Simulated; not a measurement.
# LiMo3: which structure is lowest, part 3 of 4

Which of 2 starting structures gives the lowest energy for LiMo3? Each is relaxed alike.

DFT PBE, scalar-relativistic, plane waves, PAW. Earlier steps stand in the parts before.

## Step 7: A loose first relaxation (candidate B)

The input, input.yaml:

```yaml
crystal:
  lattice:
    - [3.8034765194, 0.0, 0.0]
    - [0.0, 3.8034765194, 0.0]
    - [0.0, 0.0, 3.8034765194]
  atoms:
    - { symbol: Li, position: [0.0, 0.0, 0.0] }
    - { symbol: Mo, position: [0.0, 0.5, 0.5] }
    - { symbol: Mo, position: [0.5, 0.0, 0.5] }
    - { symbol: Mo, position: [0.5, 0.5, 0.0] }
basis:
  ecutwfc: 420
kpoints:
  mp_grid: { grid: [4, 4, 4] }
hamiltonian:
  xc: pbe
scf:
  occupations: { method: gaussian, width: 0.1 }
  lower_state_search: "off"
output:
  forces: true
  stress: true
  eigenvalues: true
relax:
  adjacent_minimum: "off"
  f_tol: 0.04
  max_steps: 70
  cell: { stress_tol: 0.4 }
```

On the command line:

```
$ dft run input.yaml --threads 1 --pin off --max-ram 2560MiB --backend cpu --events-out ev --progress --plain --runs-dir out
```

Log:

```text
Warning: RAYON_NUM_THREADS=1 ignored (pool sized by the plan → 1); use --threads N
Engine: dft, aarch64-unknown-linux-gnu
Pseudopotentials: kind: paw
Pseudopotential: Li, paw, valence charge 3, recommended cutoff 420 eV (normal), Li.paw
Pseudopotential: Mo, paw, valence charge 14, recommended cutoff 420 eV (normal), Mo.paw
Functional definition: PBE
  parameter kappa = 0.804
  parameter beta = 0.06672455060314922
  exchange = pbe_x(kappa = kappa, mu = beta*pi^2/3)
  correlation = pbe_c(beta = beta)
Crystal: 4 atoms, lattice volume = 55.023 Å³
Basis set: ecut = 420 eV, 1045 PW (Γ), exchange–correlation on 54×54×54 points (8 copies of the dense FFT grid, shifted against one another)
Bands: 27, of which v1, the nominal top of the filled ones, is band 23 counted from 1 (22 counted from 0)
Symmetry: 48 space group operations
Space group: Pm-3m (ITA 221), of the structure as read, at distance tolerance 3.8e-5 Å
k-points: 10 of 64
Non-local potential: Li, projectors of the file, l = 0: 3, l = 1: 2, l = 2: 1
Non-local potential: Mo, projectors of the file, l = 0: 3, l = 1: 2, l = 2: 2, l = 3: 1
PAW form: soft (Blöchl's): semilocal exchange-correlation on the pseudo side does not see the compensation charge
PAW one-centre angular grid: Li, 110 points (default); XC on 64 Gauss nodes
PAW one-centre angular grid: Mo, 590 points (default); XC on 64 Gauss nodes
Initial density: superposition of atomic densities (neutral atoms: chi_scale 0, normalization atom), corrected by the library's trained network
Initial wavefunctions: pseudopotential atomic-orbital guess
Functional: x = pbe(κ = 0.804, μ = 0.2195149727645171), c = pbe(β = 0.06672455060314922)
SCF iter   1: F=—  HF=-15070.846629 eV  |F-HF|=—  |Δ(HF+E_count)|=         —  Δρ=8.40e-3  dr2=2.98e-2  ethr=1.77e-3  ⟨swp⟩=5.0  Hψ=1011  notcnv=0
preconditioner: auto → Resta (q_TF=auto, 2.638 Å⁻¹)  ε∞=30.8  [insulator: Δε(μ)=0.192 eV  Ē_g=3.994 eV  σ=0.100 eV  W_gap=0.81  n_scr=18 (ndim 8)  ℏωp=21.8 eV  f_vac=0.000  D(μ)=1.77/eV (n_scr^D=18)  ε∞_Penn≈30.8]
SCF iter   2: F=—  HF=-15070.839799 eV  |F-HF|=—  |Δ(HF+E_count)|=   6.83e-3  Δρ=4.56e-3  dr2=9.83e-3  ethr=6.63e-5  ⟨swp⟩=1.3  Hψ=363  notcnv=0
SCF iter   3: F=—  HF=-15070.836635 eV  |F-HF|=—  |Δ(HF+E_count)|=   3.16e-3  Δρ=6.48e-4  dr2=1.99e-4  ethr=2.19e-5  ⟨swp⟩=2.3  Hψ=405  notcnv=0
SCF iter   4: F=—  HF=-15070.836597 eV  |F-HF|=—  |Δ(HF+E_count)|=   3.78e-5  Δρ=1.29e-4  dr2=9.73e-6  ethr=4.41e-7  ⟨swp⟩=2.7  Hψ=440  notcnv=0
SCF iter   5: F=—  HF=-15070.836599 eV  |F-HF|=—  |Δ(HF+E_count)|=   1.89e-6  Δρ=2.77e-5  dr2=4.03e-7  ethr=2.16e-8  ⟨swp⟩=2.2  Hψ=427  notcnv=0
SCF iter   6: F=-15070.836599 eV  HF=-15070.836599 eV  |F-HF|=1.15e-8  |Δ(HF+E_count)|=   3.61e-8  Δρ=5.67e-6  dr2=2.44e-8  ethr=2.22e-10  ⟨swp⟩=5.8  Hψ=1015  notcnv=0
SCF 1 converged in 6 iterations: F = -15070.836599 eV  dr2 = 2.44e-8
relax step   1: F+E_penalty+E_count = -15070.83659880 eV  Δ(F+E_penalty+E_count) = +0.000e0 eV  max|allowed force component| = 1.307e-28 eV/Å  Δτ_max = 0.0000 Å  P = +16.957 GPa  Ω = 55.023 Å³  (6 SCF iters, dr2 threshold 1.00e-7 eV, accepted)
Crystal: 4 atoms, lattice volume = 63.468 Å³
Basis set: ecut = 420 eV, 1237 PW (Γ), exchange–correlation on 54×54×54 points (8 copies of the dense FFT grid, shifted against one another)
Initial density: handed on by an earlier stage of this run
Initial wavefunctions: those handed on with the density
iter 1 solved again at ethr=7.37e-5 eV; its pass at ethr=3.10e-3 eV (dr2=3.31e-2 eV) is discarded
SCF iter   1: F=—  HF=-15070.929549 eV  |F-HF|=—  |Δ(HF+E_count)|=         —  Δρ=7.83e-3  dr2=3.32e-2  ethr=7.37e-5  ⟨swp⟩=1.0  Hψ=1462  notcnv=0
preconditioner: auto → Resta (q_TF=auto, 2.576 Å⁻¹)  ε∞=37.1  [insulator: Δε(μ)=0.366 eV  Ē_g=3.383 eV  σ=0.100 eV  W_gap=0.93  n_scr=18 (ndim 8)  ℏωp=20.3 eV  f_vac=0.000  D(μ)=0.88/eV (n_scr^D=6)  ε∞_Penn≈37.1]
SCF iter   2: F=—  HF=-15070.928481 eV  |F-HF|=—  |Δ(HF+E_count)|=   1.07e-3  Δρ=4.86e-3  dr2=1.34e-2  ethr=7.37e-5  ⟨swp⟩=1.3  Hψ=273  notcnv=0
SCF iter   3: F=—  HF=-15070.927491 eV  |F-HF|=—  |Δ(HF+E_count)|=   9.90e-4  Δρ=5.25e-4  dr2=3.67e-4  ethr=2.97e-5  ⟨swp⟩=2.0  Hψ=346  notcnv=0
SCF iter   4: F=—  HF=-15070.927350 eV  |F-HF|=—  |Δ(HF+E_count)|=   1.40e-4  Δρ=2.18e-4  dr2=4.09e-5  ethr=8.16e-7  ⟨swp⟩=2.2  Hψ=432  notcnv=0
SCF iter   5: F=—  HF=-15070.927342 eV  |F-HF|=—  |Δ(HF+E_count)|=   8.03e-6  Δρ=5.38e-5  dr2=1.74e-6  ethr=9.09e-8  ⟨swp⟩=2.0  Hψ=439  notcnv=0
SCF iter   6: F=-15070.927342 eV  HF=-15070.927342 eV  |F-HF|=1.31e-8  |Δ(HF+E_count)|=   1.50e-7  Δρ=9.73e-6  dr2=5.27e-8  ethr=8.89e-10  ⟨swp⟩=5.2  Hψ=1130  notcnv=0
SCF 2 converged in 6 iterations: F = -15070.927342 eV  dr2 = 5.27e-8
relax step   2: F+E_penalty+E_count = -15070.92734202 eV  Δ(F+E_penalty+E_count) = -9.074e-2 eV  max|allowed force component| = 1.302e-29 eV/Å  Δτ_max = 0.0000 Å  P = -10.204 GPa  Ω = 63.468 Å³  energy of the carried Pulay correction = -1.988e-3 eV  (6 SCF iters, dr2 threshold 4.00e-7 eV, accepted)
Crystal: 4 atoms, lattice volume = 60.008 Å³
Basis set: ecut = 420 eV, 1189 PW (Γ), exchange–correlation on 54×54×54 points (8 copies of the dense FFT grid, shifted against one another)
iter 1 solved again at ethr=1.31e-5 eV; its pass at ethr=3.10e-3 eV (dr2=5.88e-3 eV) is discarded
SCF iter   1: F=—  HF=-15071.058810 eV  |F-HF|=—  |Δ(HF+E_count)|=         —  Δρ=3.27e-3  dr2=5.93e-3  ethr=1.31e-5  ⟨swp⟩=1.8  Hψ=1517  notcnv=0
preconditioner: auto → Resta (q_TF=auto, 2.601 Å⁻¹)  ε∞=34.3  [insulator: Δε(μ)=0.310 eV  Ē_g=3.622 eV  σ=0.100 eV  W_gap=0.92  n_scr=18 (ndim 8)  ℏωp=20.9 eV  f_vac=0.000  D(μ)=0.90/eV (n_scr^D=6)  ε∞_Penn≈34.3]
SCF iter   2: F=—  HF=-15071.058223 eV  |F-HF|=—  |Δ(HF+E_count)|=   5.87e-4  Δρ=2.00e-3  dr2=2.18e-3  ethr=1.31e-5  ⟨swp⟩=1.5  Hψ=286  notcnv=0
SCF iter   3: F=—  HF=-15071.057962 eV  |F-HF|=—  |Δ(HF+E_count)|=   2.61e-4  Δρ=2.39e-4  dr2=7.28e-5  ethr=4.85e-6  ⟨swp⟩=2.0  Hψ=342  notcnv=0
SCF iter   4: F=—  HF=-15071.057920 eV  |F-HF|=—  |Δ(HF+E_count)|=   4.15e-5  Δρ=1.03e-4  dr2=8.11e-6  ethr=1.62e-7  ⟨swp⟩=2.0  Hψ=340  notcnv=0
iter 5 did not close the SCF: its close was put off for the readings that it lacked (scf_convergence_deferred on its scf_iter line)
SCF iter   5: F=-15071.057919 eV  HF=-15071.057919 eV  |F-HF|=6.24e-8  |Δ(HF+E_count)|=   1.63e-6  Δρ=2.05e-5  dr2=2.32e-7  ethr=1.80e-8  ⟨swp⟩=2.0  Hψ=444  notcnv=0
SCF iter   6: F=-15071.057919 eV  HF=-15071.057919 eV  |F-HF|=6.66e-10  |Δ(HF+E_count)|=   2.46e-8  Δρ=3.06e-6  dr2=5.34e-9  ethr=5.15e-10  ⟨swp⟩=2.0  Hψ=971  notcnv=0
SCF 3 converged in 6 iterations: F = -15071.057919 eV  dr2 = 5.34e-9
relax step   3: F+E_penalty+E_count = -15071.05791878 eV  Δ(F+E_penalty+E_count) = -1.306e-1 eV  max|allowed force component| = 4.257e-30 eV/Å  Δτ_max = 0.0000 Å  P = -1.376 GPa  Ω = 60.008 Å³  energy of the carried Pulay correction = -1.208e-3 eV  (6 SCF iters, dr2 threshold 4.00e-7 eV, accepted)
Crystal: 4 atoms, lattice volume = 59.565 Å³
iter 1 solved again at ethr=2.25e-7 eV; its pass at ethr=3.10e-3 eV (dr2=1.01e-4 eV) is discarded
SCF iter   1: F=—  HF=-15071.060016 eV  |F-HF|=—  |Δ(HF+E_count)|=         —  Δρ=4.19e-4  dr2=8.87e-5  ethr=2.25e-7  ⟨swp⟩=3.0  Hψ=1486  notcnv=0
preconditioner: auto → Resta (q_TF=auto, 2.604 Å⁻¹)  ε∞=34.1  [insulator: Δε(μ)=0.301 eV  Ē_g=3.647 eV  σ=0.100 eV  W_gap=0.92  n_scr=18 (ndim 8)  ℏωp=21.0 eV  f_vac=0.000  D(μ)=0.91/eV (n_scr^D=6)  ε∞_Penn≈34.1]
SCF iter   2: F=—  HF=-15071.059997 eV  |F-HF|=—  |Δ(HF+E_count)|=   1.87e-5  Δρ=2.58e-4  dr2=3.40e-5  ethr=1.97e-7  ⟨swp⟩=1.4  Hψ=285  notcnv=0
SCF iter   3: F=—  HF=-15071.059994 eV  |F-HF|=—  |Δ(HF+E_count)|=   2.97e-6  Δρ=2.83e-5  dr2=9.94e-7  ethr=7.55e-8  ⟨swp⟩=2.0  Hψ=343  notcnv=0
iter 4 did not close the SCF: its close was put off for the readings that it lacked (scf_convergence_deferred on its scf_iter line)
SCF iter   4: F=-15071.059994 eV  HF=-15071.059994 eV  |F-HF|=4.68e-8  |Δ(HF+E_count)|=   2.67e-7  Δρ=1.25e-5  dr2=1.18e-7  ethr=2.21e-9  ⟨swp⟩=2.1  Hψ=349  notcnv=0
iter 5 did not close the SCF: its close was put off for the readings that it lacked (scf_convergence_deferred on its scf_iter line)
SCF iter   5: F=-15071.059994 eV  HF=-15071.059994 eV  |F-HF|=8.22e-10  |Δ(HF+E_count)|=   2.20e-8  Δρ=2.58e-6  dr2=3.63e-9  ethr=2.63e-10  ⟨swp⟩=2.0  Hψ=439  notcnv=0
SCF iter   6: F=-15071.059994 eV  HF=-15071.059994 eV  |F-HF|=0.00e0  |Δ(HF+E_count)|=  2.95e-10  Δρ=3.57e-7  dr2=6.77e-11  ethr=8.07e-12  ⟨swp⟩=1.0  Hψ=770  notcnv=0
SCF 4 converged in 6 iterations: F = -15071.059994 eV  dr2 = 6.77e-11
relax step   4: F+E_penalty+E_count = -15071.05999388 eV  Δ(F+E_penalty+E_count) = -2.075e-3 eV  max|allowed force component| = 2.344e-29 eV/Å  Δτ_max = 0.0000 Å  P = -0.041 GPa  Ω = 59.565 Å³  energy of the carried Pulay correction = -1.105e-3 eV  (6 SCF iters, dr2 threshold 4.00e-7 eV, accepted)
Initial wavefunctions: pseudopotential atomic-orbital guess (no wavefunctions were taken with the density)
iter 1 solved again at ethr=4.07e-8 eV; its pass at ethr=3.10e-3 eV (dr2=1.83e-5 eV) is discarded
SCF iter   1: F=—  HF=-15071.060899 eV  |F-HF|=—  |Δ(HF+E_count)|=         —  Δρ=2.53e-4  dr2=2.34e-6  ethr=4.07e-8  ⟨swp⟩=3.0  Hψ=1730  notcnv=0
preconditioner: auto → Resta (q_TF=auto, 2.604 Å⁻¹)  ε∞=34.1  [insulator: Δε(μ)=0.301 eV  Ē_g=3.646 eV  σ=0.100 eV  W_gap=0.92  n_scr=18 (ndim 8)  ℏωp=21.0 eV  f_vac=0.000  D(μ)=0.91/eV (n_scr^D=6)  ε∞_Penn≈34.1]
SCF iter   2: F=—  HF=-15071.060935 eV  |F-HF|=—  |Δ(HF+E_count)|=   3.60e-5  Δρ=1.30e-4  dr2=6.04e-7  ethr=5.20e-9  ⟨swp⟩=2.3  Hψ=443  notcnv=0
iter 3 did not close the SCF: its close was put off for the readings that it lacked (scf_convergence_deferred on its scf_iter line)
SCF iter   3: F=-15071.060953 eV  HF=-15071.060953 eV  |F-HF|=4.52e-9  |Δ(HF+E_count)|=   1.79e-5  Δρ=3.68e-6  dr2=1.65e-9  ethr=1.34e-9  ⟨swp⟩=2.6  Hψ=477  notcnv=0
iter 4 did not close the SCF: its close was put off for the readings that it lacked (scf_convergence_deferred on its scf_iter line)
SCF iter   4: F=-15071.060953 eV  HF=-15071.060953 eV  |F-HF|=1.09e-10  |Δ(HF+E_count)|=   4.72e-9  Δρ=1.07e-6  dr2=2.49e-10  ethr=3.66e-12  ⟨swp⟩=2.0  Hψ=430  notcnv=0
iter 5 did not close the SCF: its close was put off for the readings that it lacked (scf_convergence_deferred on its scf_iter line)
SCF iter   5: F=-15071.060953 eV  HF=-15071.060953 eV  |F-HF|=1.82e-12  |Δ(HF+E_count)|=  1.27e-10  Δρ=1.16e-7  dr2=5.12e-12  ethr=1.00e-12  ⟨swp⟩=1.0  Hψ=270  notcnv=0
SCF iter   6: F=-15071.060953 eV  HF=-15071.060953 eV  |F-HF|=7.28e-12  |Δ(HF+E_count)|=  3.64e-12  Δρ=1.96e-8  dr2=3.02e-13  ethr=1.00e-12  ⟨swp⟩=1.1  Hψ=581  notcnv=0
SCF 5 converged in 6 iterations: F = -15071.060953 eV  dr2 = 3.02e-13
relax step   5: F+E_penalty+E_count = -15071.06095319 eV  Δ(F+E_penalty+E_count) = -9.593e-4 eV  max|allowed force component| = 2.757e-30 eV/Å  Δτ_max = 0.0000 Å  P = -0.048 GPa  Ω = 59.565 Å³  stress off target by 4.83e-2 GPa  SCF on the basis re-selected at this cell (its energy is not comparable with the rows above)  (6 SCF iters)
basis re-selected at this cell: Δ(F+E_penalty+E_count) = -9.593e-4 eV, ΔP = -0.008 GPa vs the last step (what re-selecting the basis moved, of the pressure what is left beyond the Pulay correction that the steps carried, after the strain that the cell walked since its last selection, with what the two solves' SCF thresholds leave and, on support functions, any second-order correction that the steps lacked; it is no measure of the basis error at this ecutwfc). This SCF's stress stands 4.83e-2 GPa from its target on what of the cell is left free (relax.cell.stress_tol is 4.00e-1 GPa) and its largest allowed force component is 2.76e-30 eV/Å (relax.f_tol is 4.00e-2 eV/Å): within both
SCF converged after 6 iterations
Free energy (F): -15071.060953 eV
Harris-Foulkes:  -15071.060953 eV  (|F-HF|=7.28e-12)
Internal energy: -15071.056385 eV  (E = F + TS)
E sigma→0 (E₀):  -15071.058669 eV
Entropy (-TS):   -0.004568 eV (-1.142 meV/atom)
Fermi energy:    16.706802 eV
--- Per-component energies (eV) ---
  E_band       = -368.261198
  E_kinetic    = 1344.728829
  E_local      = -2977.477191  (includes V_loc(G=0)·N_el)
  E_nonlocal   = 397.892177
  E_hartree    = 1005.614514
  E_xc         = -560.037737
  E_vxc        = -699.287718  (∫ρ·V_xc dr)
  E_paw        = -9625.472347  (= ΣΔE_a)
  E_vpaw       = -445.346478  (= ΣTr[D̂ρ^β])
  E_aug_tail   = 0.000157  (compensation charges beyond the density's cutoff)
  E_ewald      = -4656.304787
  E_smearing   = -0.004568  (= −TS)
  E_closure    = -0.000000  (closes the sum)
  Σ components = -15071.060953   (vs F -15071.060953, Δ=0.00e0)
--- Forces (eV/Å), atoms counted from 1 ---
  atom   1  Li     0.00000000     0.00000000     0.00000000
  atom   2  Mo     0.00000000     0.00000000     0.00000000
  atom   3  Mo     0.00000000     0.00000000     0.00000000
  atom   4  Mo     0.00000000    -0.00000000    -0.00000000
  max |Σ_I F_I| component: 5.80e-30 eV/Å
--- Stress (GPa, compression-positive) ---
       -0.048307       0.000000      -0.000000
        0.000000      -0.048307      -0.000000
       -0.000000      -0.000000      -0.048307
  P = ⅓ Tr σ = -0.0483 GPa (-0.483 kbar)
--- Band table (eV; the first three rows and the last of 10) ---
  k-point 0: bands = ["-44.1014", "-43.8065", "-43.8065", "-27.4795", "-18.5704", "-18.5704", "-18.5704", "-17.9071", "-17.9071", "-17.9071", "-17.5060", "-17.5060", "-17.5060", "10.4288", "11.6276", "13.2062", "13.2062", "13.2062", "13.4178", "13.4178", "17.8539", "17.8539", "17.8539", "19.7048", "19.7048", "20.1332", "20.1332"]
  k-point 1: bands = ["-44.0641", "-43.8443", "-43.8060", "-27.4801", "-18.4872", "-18.4872", "-18.4326", "-17.9414", "-17.9414", "-17.9195", "-17.6783", "-17.5643", "-17.5643", "11.1735", "12.1821", "13.4302", "13.4463", "13.7255", "13.7255", "14.1677", "17.0017", "17.0017", "17.3593", "18.3839", "18.9641", "19.1066", "19.1066"]
  k-point 2: bands = ["-44.0036", "-43.9053", "-43.8055", "-27.4807", "-18.3726", "-18.3726", "-18.1233", "-18.0218", "-18.0102", "-18.0102", "-17.9319", "-17.6196", "-17.6196", "12.1476", "12.8707", "13.7082", "13.7445", "14.5961", "14.5961", "15.3649", "16.1067", "16.1067", "16.8317", "16.9181", "17.3385", "18.0453", "18.0453"]
  k-point 9: bands = ["-43.9027", "-43.9027", "-43.9027", "-27.4790", "-18.9367", "-18.4847", "-18.4847", "-18.4847", "-17.5492", "-17.5492", "-17.5492", "-17.5293", "-17.5293", "12.5125", "12.9430", "12.9430", "12.9430", "15.7626", "15.7626", "15.7626", "17.6413", "17.6413", "17.6413", "17.7151", "17.7151", "17.7151", "18.6647"]
--- Relaxed structure (4 steps of the walk, 4 accepted, 1 SCFs on fresh bases) ---
  F+E_penalty+E_count = -15071.06095319 eV   max|allowed force component| = 2.757e-30 eV/Å   (the final SCF, on the basis selected at the relaxed cell)
  cell:  # Å, volume = 59.5649 Å³
    - [3.905381195096836, -4.975319023000359e-34, 8.024708101613483e-34]
    - [-4.975319023000359e-34, 3.905381195096836, 0.0]
    - [1.3160521286646111e-33, 0.0, 3.905381195096836]
  atoms:
    - { symbol: Li, position: [2.3292579036556257e-33, -5.063604138382478e-34, -3.0381624830296697e-34] }
    - { symbol: Mo, position: [-8.473097591559121e-33, 0.5, 0.5] }
    - { symbol: Mo, position: [0.5, 3.375736092257158e-35, 0.5] }
    - { symbol: Mo, position: [0.5, 0.5, 5.063604138382118e-34] }
```

Wall time 4.8 s (1 thread of Arm Neoverse V2, shared host); peak memory 0.3 GiB.

Relaxation path:

| step | E - E(step 1) (eV/cell) | largest force component (eV/Å) | pressure (GPa) | volume (Å³) |
| --- | --- | --- | --- | --- |
| 1 | 0.0000 | 0.0000 | 16.96 | 55.02 |
| 2 | -0.0907 | 0.0000 | -10.20 | 63.47 |
| 3 | -0.2213 | 0.0000 | -1.38 | 60.01 |
| 4 | -0.2234 | 0.0000 | -0.04 | 59.56 |
| 5 | -0.2244 | 0.0000 | -0.05 | 59.56 |

Step 1 is the start. Step 5 repeats the geometry before it on a plane-wave basis chosen anew for that cell, so its energy need not be comparable with the rows above.

|  | before | after | change |
| --- | --- | --- | --- |
| a (Å) | 3.803 | 3.905 | +2.7 % |
| b (Å) | 3.803 | 3.905 | +2.7 % |
| c (Å) | 3.803 | 3.905 | +2.7 % |
| volume (Å³/atom) | 13.76 | 14.89 | +8.3 % |
| shortest distance (Å) | 2.689 | 2.762 | +2.7 % |
| space group (0.01 Å) | Pm-3m | Pm-3m | same |

The run keeps the 48 symmetry operations of the start, so it could not have lowered the symmetry.

(Part 3 of 4 ends here.)
